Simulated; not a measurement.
# AgAt (AgI-type): from the first guess to the electronic structure

Aim: bring AgAt (AgI-type) to zero pressure, then compute its bands, density of states and charges. This structure was made by substitution into a known type, so it needn't be the compound's stable form.

Computed with an electronic-structure code (DFT PBEsol, scalar-relativistic, plane waves, PAW, unless a step's input says otherwise).

4 further runs of the same task are left out: 1 that didn't finish, 3 set aside as unsound or not needed.

## Step 1: Starting point

It takes space group P6_3mc (No. 186, hexagonal). The conventional cell has a = 4.896 Å, b = 4.896 Å, c = 8.028 Å, α = 90.00°, β = 90.00°, γ = 120.00°. Ag (site symmetry 3m) has 4 At at 3.00 to 3.01 Å as nearest neighbours. At (site symmetry 3m) is surrounded by 4 Ag at 3.00 to 3.01 Å.

As a file:

```cif
data_structure
_symmetry_space_group_name_H-M 'P 1'
_symmetry_Int_Tables_number 1
_cell_length_a 4.8956
_cell_length_b 4.8956
_cell_length_c 8.0276
_cell_angle_alpha 90.000
_cell_angle_beta 90.000
_cell_angle_gamma 120.000
_cell_volume 166.62
loop_
_atom_site_label
_atom_site_type_symbol
_atom_site_fract_x
_atom_site_fract_y
_atom_site_fract_z
_atom_site_occupancy
Ag1 Ag 0.33333 0.66667 0.00000 1
Ag2 Ag 0.66667 0.33333 0.50000 1
At1 At 0.33333 0.66667 0.37500 1
At2 At 0.66667 0.33333 0.87500 1
```

## Step 2: At the starting volume (PBEsol, 4×4×4 mesh)

File input.yaml:

```yaml
crystal:
  lattice:
    - [4.8956474742, 0.0, 0.0]
    - [-2.4478237371, 4.2397550806, 0.0]
    - [0.0, 0.0, 8.0275763846]
  atoms:
    - { symbol: Ag, position: [0.3333333333, 0.6666666667, 0.0] }
    - { symbol: Ag, position: [0.6666666667, 0.3333333333, 0.5] }
    - { symbol: At, position: [0.3333333333, 0.6666666667, 0.375] }
    - { symbol: At, position: [0.6666666667, 0.3333333333, 0.875] }
basis:
  ecutwfc: 600
  ecutrho_ratio: 5
kpoints:
  mp_grid: { grid: [4, 4, 4] }
hamiltonian:
  xc: pbesol
scf:
  occupations: { method: gaussian, width: 0.05 }
output:
  forces: true
  stress: true
  eigenvalues: true
```

Output, shortened:

```text
Warning: basis.ecutwfc = 600 eV is below the records' recommended 620 eV, and the density's cutoff is lower with it unless basis.ecutrho_ratio is high enough to keep the records' density cutoff: compare with a run at a higher cutoff
Warning: RAYON_NUM_THREADS=4 ignored (pool sized by the plan → 4); use --threads N
[...]
Pseudopotentials: kind: paw
Pseudopotential: Ag, paw, valence charge 19, recommended cutoff 420 eV (normal), Ag.paw
Pseudopotential: At, paw, valence charge 25, recommended cutoff 620 eV (normal), At.paw
Functional definition: PBEsol
[...]
Crystal: 4 atoms, lattice volume = 166.623 Å³
Basis set: ecut = 600 eV, 5601 PW (Γ), exchange–correlation on 90×90×144 points (8 copies of the dense FFT grid, shifted against one another)
Bands: 53, of which v1, the nominal top of the filled ones, is band 44 counted from 1 (43 counted from 0)
Symmetry: 12 space group operations
Space group: P63mc (ITA 186), of the structure as read, at distance tolerance 5.5e-5 Å
k-points: 12 of 64 (time reversal used)
[...]
SCF iter   1: F=—  HF=-50229.171448 eV  |F-HF|=—  |Δ(HF+E_count)|=         —  Δρ=1.67e-2  dr2=6.62e-1  ethr=3.10e-3  ⟨swp⟩=6.2  Hψ=2282  notcnv=0  defer=2
[...]
SCF iter   8: F=-50228.963345 eV  HF=-50228.963345 eV  |F-HF|=1.58e-7  |Δ(HF+E_count)|=   2.29e-6  Δρ=3.49e-6  dr2=3.56e-8  ethr=1.14e-10  ⟨swp⟩=11.0  Hψ=3096  notcnv=0
[...]
SCF converged after 8 iterations
Free energy (F): -50228.963345 eV
[...]
E sigma→0 (E₀):  -50228.963345 eV
Fermi energy:    6.179925 eV
[...]
--- Forces (eV/Å), atoms counted from 1 ---
  atom   1  Ag    -0.00000000    -0.00000000     0.00795082
  atom   2  Ag     0.00000000     0.00000000     0.00795082
  atom   3  At     0.00000000    -0.00000000    -0.00794224
  atom   4  At     0.00000000     0.00000000    -0.00794224
[...]
--- Stress (GPa, compression-positive) ---
       -2.739689      -0.000000       0.000000
        0.000000      -2.739689      -0.000000
        0.000000      -0.000000      -2.978609
  P = ⅓ Tr σ = -2.8193 GPa (-28.193 kbar)
--- Band table (eV; the first three rows and the last of 12) ---
[...]
```

Wall time 6.4 s (4 threads of an Arm CPU, shared host); peak memory 0.75 GiB.

Result: volume 41.656 Å³/atom, pressure -2.82 GPa, mesh gap 0.45 eV.

## Step 3: Shape and atoms relaxed at this volume (PBEsol, 4×4×4 mesh)

input.yaml: that of step 2 with these lines changed.

```diff
@@ -23 +23,5 @@
   eigenvalues: true
+relax:
+  f_tol: 0.04
+  max_steps: 40
+  cell: { stress_tol: 0.4, fix: [volume] }
```

Output, shortened:

```text
Warning: basis.ecutwfc = 600 eV is below the records' recommended 620 eV, and the density's cutoff is lower with it unless basis.ecutrho_ratio is high enough to keep the records' density cutoff: compare with a run at a higher cutoff
Warning: RAYON_NUM_THREADS=4 ignored (pool sized by the plan → 4); use --threads N
[...]
Pseudopotentials: kind: paw
Pseudopotential: Ag, paw, valence charge 19, recommended cutoff 420 eV (normal), Ag.paw
Pseudopotential: At, paw, valence charge 25, recommended cutoff 620 eV (normal), At.paw
Functional definition: PBEsol
[...]
Crystal: 4 atoms, lattice volume = 166.623 Å³
Basis set: ecut = 600 eV, 5601 PW (Γ), exchange–correlation on 90×90×144 points (8 copies of the dense FFT grid, shifted against one another)
Bands: 53, of which v1, the nominal top of the filled ones, is band 44 counted from 1 (43 counted from 0)
Symmetry: 12 space group operations
Space group: P63mc (ITA 186), of the structure as read, at distance tolerance 5.5e-5 Å
k-points: 12 of 64 (time reversal used)
[...]
  atom   2  Ag     0.00000000     0.00000000     0.00795580
  atom   3  At    -0.00000000    -0.00000000    -0.00795514
  atom   4  At    -0.00000000     0.00000000    -0.00795514
[...]
--- Stress (GPa, compression-positive) ---
       -2.739726      -0.000000       0.000000
        0.000000      -2.739726       0.000000
        0.000000      -0.000000      -2.978675
  P = ⅓ Tr σ = -2.8194 GPa (-28.194 kbar)
--- Band table (eV; the first three rows and the last of 12) ---
[...]
--- Relaxed structure (1 steps of the walk, 1 accepted, 1 SCFs on fresh bases) ---
  F+E_penalty+E_count = -50228.96334472 eV   max|allowed force component| = 7.955e-3 eV/Å   (the final SCF, on the basis selected at the relaxed cell)
  cell:  # Å, volume = 166.6232 Å³
    - [4.895647474182494, 0.0, 0.0]
    - [-2.447823737091247, 4.239755080615161, 0.0]
    - [0.0, 0.0, 8.0275763846]
  atoms:
    - { symbol: Ag, position: [0.33333333333333326, 0.6666666666666665, 0.0] }
    - { symbol: Ag, position: [0.6666666666666666, 0.33333333333333326, 0.49999999999999994] }
    - { symbol: At, position: [0.33333333333333326, 0.6666666666666665, 0.37499999999999994] }
    - { symbol: At, position: [0.6666666666666666, 0.33333333333333326, 0.8749999999999999] }
```

Wall time 15 s (4 threads of an Arm CPU, shared host); peak memory 0.76 GiB.

Step by step:

```
step  energy from step 1 (meV/atom)  largest force component (eV/Å)  pressure (GPa)  volume (Å³/atom)
   1                            0.0                           0.008           -2.82            41.656
   2                            0.0                           0.008           -2.82            41.656
```

Step 1 is the start. Step 2 repeats the geometry before it on a plane-wave basis chosen anew for the final cell, which leaves the energy as it was.

Read off: volume 41.656 Å³/atom, pressure -2.82 GPa, gap on the mesh 0.45 eV.

## Step 4: Volume 40.873 Å³/atom, shape and atoms relaxed (PBEsol, 4×4×4 mesh)

input.yaml: that of step 3 with these lines changed.

```diff
@@ -2,5 +2,5 @@
   lattice:
-    - [4.8956474742, 0.0, 0.0]
-    - [-2.4478237371, 4.2397550806, 0.0]
-    - [0.0, 0.0, 8.0275763846]
+    - [4.8647806762, 0.0, 0.0]
+    - [-2.4323903381, 4.2130236494, 0.0]
+    - [0.0, 0.0, 7.9769629407]
   atoms:
@@ -24,4 +24,4 @@
 relax:
-  f_tol: 0.04
+  f_tol: 0.01
   max_steps: 40
-  cell: { stress_tol: 0.4, fix: [volume] }
+  cell: { stress_tol: 0.1, fix: [volume] }
```

Output, shortened:

```text
Warning: basis.ecutwfc = 600 eV is below the records' recommended 620 eV, and the density's cutoff is lower with it unless basis.ecutrho_ratio is high enough to keep the records' density cutoff: compare with a run at a higher cutoff
Warning: RAYON_NUM_THREADS=4 ignored (pool sized by the plan → 4); use --threads N
[...]
Pseudopotentials: kind: paw
Pseudopotential: Ag, paw, valence charge 19, recommended cutoff 420 eV (normal), Ag.paw
Pseudopotential: At, paw, valence charge 25, recommended cutoff 620 eV (normal), At.paw
Functional definition: PBEsol
[...]
Crystal: 4 atoms, lattice volume = 163.491 Å³
Basis set: ecut = 600 eV, 5455 PW (Γ), exchange–correlation on 90×90×144 points (8 copies of the dense FFT grid, shifted against one another)
Bands: 53, of which v1, the nominal top of the filled ones, is band 44 counted from 1 (43 counted from 0)
Symmetry: 12 space group operations
Space group: P63mc (ITA 186), of the structure as read, at distance tolerance 5.5e-5 Å
k-points: 12 of 64 (time reversal used)
[...]
  atom   4  At     0.00000000     0.00000000    -0.00618175
[...]
--- Stress (GPa, compression-positive) ---
       -2.475572       0.000000       0.000000
        0.000000      -2.475572       0.000000
        0.000000       0.000000      -2.612514
  P = ⅓ Tr σ = -2.5212 GPa (-25.212 kbar)
--- Band table (eV; the first three rows and the last of 12) ---
[...]
--- Relaxed structure (2 steps of the walk, 2 accepted, 1 SCFs on fresh bases) ---
  F+E_penalty+E_count = -50229.01623219 eV   max|allowed force component| = 6.182e-3 eV/Å   (the final SCF, on the basis selected at the relaxed cell)
  cell:  # Å, volume = 163.4913 Å³
    - [4.873385658624226, 0.0, 2.855754840857388e-35]
    - [-2.436692829312113, 4.220475782807338, 1.663567878524912e-35]
    - [4.682688090085943e-35, 5.853360112607428e-35, 7.9488178152118465]
  atoms:
    - { symbol: Ag, position: [0.33333333333333337, 0.6666666666666667, -0.00026878213089815214] }
    - { symbol: Ag, position: [0.6666666666666667, 0.33333333333333337, 0.4997312178691018] }
    - { symbol: At, position: [0.33333333333333337, 0.6666666666666667, 0.37526878213089815] }
    - { symbol: At, position: [0.6666666666666667, 0.33333333333333337, 0.8752687821308981] }
```

Run time: 19 s. Hardware: 4 threads of an Arm CPU, shared host; peak memory 0.77 GiB.

How the relaxation went:

| step | energy from step 1 (meV/atom) | largest force component (eV/Å) | pressure (GPa) | volume (Å³/atom) |
| --- | --- | --- | --- | --- |
| 1 | 0.0 | 0.010 | -2.52 | 40.873 |
| 2 | -0.2 | 0.006 | -2.52 | 40.873 |
| 3 | -0.2 | 0.006 | -2.52 | 40.873 |

Step 1 is the start. Step 3 repeats the geometry before it on a plane-wave basis chosen anew for the final cell, which leaves the energy as it was.

In short: volume 40.873 Å³/atom, pressure -2.52 GPa, mesh gap 0.43 eV.

## Step 5: Next volume: 38.829 Å³/atom, shape and atoms relaxed (PBEsol, 4×4×4 mesh)

File input.yaml:

```yaml
crystal:
  lattice:
    - [4.7907699415, 0.0, 0.0]
    - [-2.3953849708, 4.148928473, 0.0]
    - [0.0, 0.0, 7.8140660574]
  atoms:
    - { symbol: Ag, position: [0.3333333333, 0.6666666667, -0.0002687821] }
    - { symbol: Ag, position: [0.6666666667, 0.3333333333, 0.4997312179] }
    - { symbol: At, position: [0.3333333333, 0.6666666667, 0.3752687821] }
    - { symbol: At, position: [0.6666666667, 0.3333333333, 0.8752687821] }
basis:
  ecutwfc: 600
  ecutrho_ratio: 5
kpoints:
  mp_grid: { grid: [4, 4, 4] }
hamiltonian:
  xc: pbesol
scf:
  occupations: { method: gaussian, width: 0.05 }
output:
  forces: true
  stress: true
  eigenvalues: true
relax:
  f_tol: 0.04
  max_steps: 40
  cell: { stress_tol: 0.4, fix: [volume] }
```

Output, shortened:

```text
Warning: basis.ecutwfc = 600 eV is below the records' recommended 620 eV, and the density's cutoff is lower with it unless basis.ecutrho_ratio is high enough to keep the records' density cutoff: compare with a run at a higher cutoff
Warning: RAYON_NUM_THREADS=4 ignored (pool sized by the plan → 4); use --threads N
[...]
Pseudopotentials: kind: paw
Pseudopotential: Ag, paw, valence charge 19, recommended cutoff 420 eV (normal), Ag.paw
Pseudopotential: At, paw, valence charge 25, recommended cutoff 620 eV (normal), At.paw
Functional definition: PBEsol
[...]
Crystal: 4 atoms, lattice volume = 155.317 Å³
Basis set: ecut = 600 eV, 5275 PW (Γ), exchange–correlation on 90×90×144 points (8 copies of the dense FFT grid, shifted against one another)
Bands: 53, of which v1, the nominal top of the filled ones, is band 44 counted from 1 (43 counted from 0)
Symmetry: 12 space group operations
Space group: P63mc (ITA 186), of the structure as read, at distance tolerance 5.4e-5 Å
k-points: 12 of 64 (time reversal used)
[...]
  atom   3  At     0.00000000     0.00000000    -0.00827773
  atom   4  At    -0.00000000    -0.00000000    -0.00827773
[...]
--- Stress (GPa, compression-positive) ---
       -1.454403       0.000000       0.000000
        0.000000      -1.454403      -0.000000
        0.000000      -0.000000      -1.615834
  P = ⅓ Tr σ = -1.5082 GPa (-15.082 kbar)
--- Band table (eV; the first three rows and the last of 12) ---
[...]
--- Relaxed structure (1 steps of the walk, 1 accepted, 1 SCFs on fresh bases) ---
  F+E_penalty+E_count = -50229.12057870 eV   max|allowed force component| = 8.278e-3 eV/Å   (the final SCF, on the basis selected at the relaxed cell)
  cell:  # Å, volume = 155.3168 Å³
    - [4.790769941485053, 2.8867473690712415e-11, 0.0]
    - [-2.3953849707675263, 4.14892847299851, 0.0]
    - [0.0, 0.0, 7.8140660574]
  atoms:
    - { symbol: Ag, position: [0.3333333333333333, 0.6666666666666666, -0.00026878210000000005] }
    - { symbol: Ag, position: [0.6666666666666665, 0.3333333333333333, 0.4997312179000001] }
    - { symbol: At, position: [0.3333333333333333, 0.6666666666666666, 0.37526878210000003] }
    - { symbol: At, position: [0.6666666666666665, 0.3333333333333333, 0.8752687821000001] }
```

Wall time 13 s (4 threads of an Arm CPU, shared host); peak memory 0.75 GiB.

How the relaxation went:

| step | energy from step 1 (meV/atom) | largest force component (eV/Å) | pressure (GPa) | volume (Å³/atom) |
| --- | --- | --- | --- | --- |
| 1 | 0.0 | 0.008 | -1.51 | 38.829 |
| 2 | 0.0 | 0.008 | -1.51 | 38.829 |

Step 1 is the start. Step 2 repeats the geometry before it on a plane-wave basis chosen anew for the final cell, which leaves the energy as it was. The run keeps the 12 symmetry operations that it found, so it can't reach a distortion that breaks them.

In short: volume 38.829 Å³/atom, pressure -1.51 GPa, gap on the mesh 0.37 eV.

## Step 6: Stepping to 36.888 Å³/atom, shape and atoms relaxed (PBEsol, 4×4×4 mesh)

input.yaml: that of step 5 with these lines changed.

```diff
@@ -2,5 +2,5 @@
   lattice:
-    - [4.7907699415, 0.0, 0.0]
-    - [-2.3953849708, 4.148928473, 0.0]
-    - [0.0, 0.0, 7.8140660574]
+    - [4.7095547613, 0.0, 0.0]
+    - [-2.3547773807, 4.0785940638, 0.0]
+    - [0.0, 0.0, 7.681598669]
   atoms:
```

Output, shortened:

```text
Warning: basis.ecutwfc = 600 eV is below the records' recommended 620 eV, and the density's cutoff is lower with it unless basis.ecutrho_ratio is high enough to keep the records' density cutoff: compare with a run at a higher cutoff
Warning: RAYON_NUM_THREADS=4 ignored (pool sized by the plan → 4); use --threads N
[...]
Pseudopotentials: kind: paw
Pseudopotential: Ag, paw, valence charge 19, recommended cutoff 420 eV (normal), Ag.paw
Pseudopotential: At, paw, valence charge 25, recommended cutoff 620 eV (normal), At.paw
Functional definition: PBEsol
[...]
Crystal: 4 atoms, lattice volume = 147.551 Å³
Basis set: ecut = 600 eV, 4915 PW (Γ), exchange–correlation on 90×90×144 points (8 copies of the dense FFT grid, shifted against one another)
Bands: 53, of which v1, the nominal top of the filled ones, is band 44 counted from 1 (43 counted from 0)
Symmetry: 12 space group operations
Space group: P63mc (ITA 186), of the structure as read, at distance tolerance 5.3e-5 Å
k-points: 12 of 64 (time reversal used)
[...]
  atom   2  Ag     0.00000000    -0.00000000     0.01085280
  atom   3  At    -0.00000000     0.00000000    -0.01085167
  atom   4  At     0.00000000    -0.00000000    -0.01085167
[...]
--- Stress (GPa, compression-positive) ---
       -0.078715      -0.000000      -0.000000
       -0.000000      -0.078715      -0.000000
       -0.000000      -0.000000      -0.267844
  P = ⅓ Tr σ = -0.1418 GPa (-1.418 kbar)
--- Band table (eV; the first three rows and the last of 12) ---
[...]
--- Relaxed structure (1 steps of the walk, 1 accepted, 1 SCFs on fresh bases) ---
  F+E_penalty+E_count = -50229.16240422 eV   max|allowed force component| = 1.085e-2 eV/Å   (the final SCF, on the basis selected at the relaxed cell)
  cell:  # Å, volume = 147.5509 Å³
    - [4.709554761300139, 2.886747389677673e-11, 0.0]
    - [-2.3547773806750696, 4.078594063785445, 0.0]
    - [0.0, 0.0, 7.681598669]
  atoms:
    - { symbol: Ag, position: [0.33333333333333337, 0.6666666666666666, -0.00026878210000000005] }
    - { symbol: Ag, position: [0.6666666666666666, 0.33333333333333337, 0.4997312179] }
    - { symbol: At, position: [0.33333333333333337, 0.6666666666666666, 0.3752687821] }
    - { symbol: At, position: [0.6666666666666666, 0.33333333333333337, 0.8752687821000001] }
```

Run time: 13 s. Hardware: 4 threads of an Arm CPU, shared host; peak memory 0.73 GiB.

Step by step:

| step | energy from step 1 (meV/atom) | largest force component (eV/Å) | pressure (GPa) | volume (Å³/atom) |
| --- | --- | --- | --- | --- |
| 1 | 0.0 | 0.011 | -0.14 | 36.888 |
| 2 | 0.0 | 0.011 | -0.14 | 36.888 |

Step 1 is the start. Step 2 repeats the geometry before it on a plane-wave basis chosen anew for the final cell, which leaves the energy as it was. The run keeps the 12 symmetry operations that it found, so it can't reach a distortion that breaks them.

In short: volume 36.888 Å³/atom, pressure -0.14 GPa, gap on the mesh 0.32 eV.

## Step 7: The same volume on a finer mesh, shape and atoms relaxed

input.yaml: that of step 6 with these lines changed.

```diff
@@ -14,3 +14,3 @@
 kpoints:
-  mp_grid: { grid: [4, 4, 4] }
+  mp_grid: { grid: [8, 8, 4] }
 hamiltonian:
@@ -24,4 +24,4 @@
 relax:
-  f_tol: 0.04
+  f_tol: 0.01
   max_steps: 40
-  cell: { stress_tol: 0.4, fix: [volume] }
+  cell: { stress_tol: 0.1, fix: [volume] }
```

Output, shortened:

```text
Warning: basis.ecutwfc = 600 eV is below the records' recommended 620 eV, and the density's cutoff is lower with it unless basis.ecutrho_ratio is high enough to keep the records' density cutoff: compare with a run at a higher cutoff
Warning: RAYON_NUM_THREADS=4 ignored (pool sized by the plan → 4); use --threads N
[...]
Pseudopotentials: kind: paw
Pseudopotential: Ag, paw, valence charge 19, recommended cutoff 420 eV (normal), Ag.paw
Pseudopotential: At, paw, valence charge 25, recommended cutoff 620 eV (normal), At.paw
Functional definition: PBEsol
[...]
Crystal: 4 atoms, lattice volume = 147.551 Å³
Basis set: ecut = 600 eV, 4915 PW (Γ), exchange–correlation on 90×90×144 points (8 copies of the dense FFT grid, shifted against one another)
Bands: 53, of which v1, the nominal top of the filled ones, is band 44 counted from 1 (43 counted from 0)
Symmetry: 12 space group operations
Space group: P63mc (ITA 186), of the structure as read, at distance tolerance 5.3e-5 Å
k-points: 30 of 256 (time reversal used)
[...]
  atom   2  Ag    -0.00000000    -0.00000000    -0.00485620
  atom   3  At    -0.00000000     0.00000000     0.00485628
  atom   4  At     0.00000000    -0.00000000     0.00485628
[...]
--- Stress (GPa, compression-positive) ---
       -0.275635      -0.000000      -0.000000
       -0.000000      -0.275635      -0.000000
       -0.000000      -0.000000      -0.248602
  P = ⅓ Tr σ = -0.2666 GPa (-2.666 kbar)
--- Band table (eV; the first three rows and the last of 30) ---
[...]
--- Relaxed structure (1 steps of the walk, 1 accepted, 1 SCFs on fresh bases) ---
  F+E_penalty+E_count = -50229.19815048 eV   max|allowed force component| = 4.856e-3 eV/Å   (the final SCF, on the basis selected at the relaxed cell)
  cell:  # Å, volume = 147.5509 Å³
    - [4.709554761300139, 2.886747389677673e-11, 0.0]
    - [-2.3547773806750696, 4.078594063785445, 0.0]
    - [0.0, 0.0, 7.681598669]
  atoms:
    - { symbol: Ag, position: [0.33333333333333337, 0.6666666666666666, -0.00026878210000000005] }
    - { symbol: Ag, position: [0.6666666666666666, 0.33333333333333337, 0.4997312179] }
    - { symbol: At, position: [0.33333333333333337, 0.6666666666666666, 0.3752687821] }
    - { symbol: At, position: [0.6666666666666666, 0.33333333333333337, 0.8752687821000001] }
```

It took 33 s on 4 threads of an Arm CPU, shared host; peak memory 0.85 GiB.

Relaxation path:

| step | energy from step 1 (meV/atom) | largest force component (eV/Å) | pressure (GPa) | volume (Å³/atom) |
| --- | --- | --- | --- | --- |
| 1 | 0.0 | 0.005 | -0.27 | 36.888 |
| 2 | 0.0 | 0.005 | -0.27 | 36.888 |

Step 1 is the start. Step 2 repeats the geometry before it on a plane-wave basis chosen anew for the final cell, which leaves the energy as it was. The run keeps the 12 symmetry operations that it found, so it can't reach a distortion that breaks them.

Result: volume 36.888 Å³/atom, pressure -0.27 GPa, gap on the mesh 0.32 eV.

(Part 1 of 2 ends here.)

Hardware for the timed runs behind this: 4 threads of Arm Neoverse V2. The machines were shared, and the program was a development build.
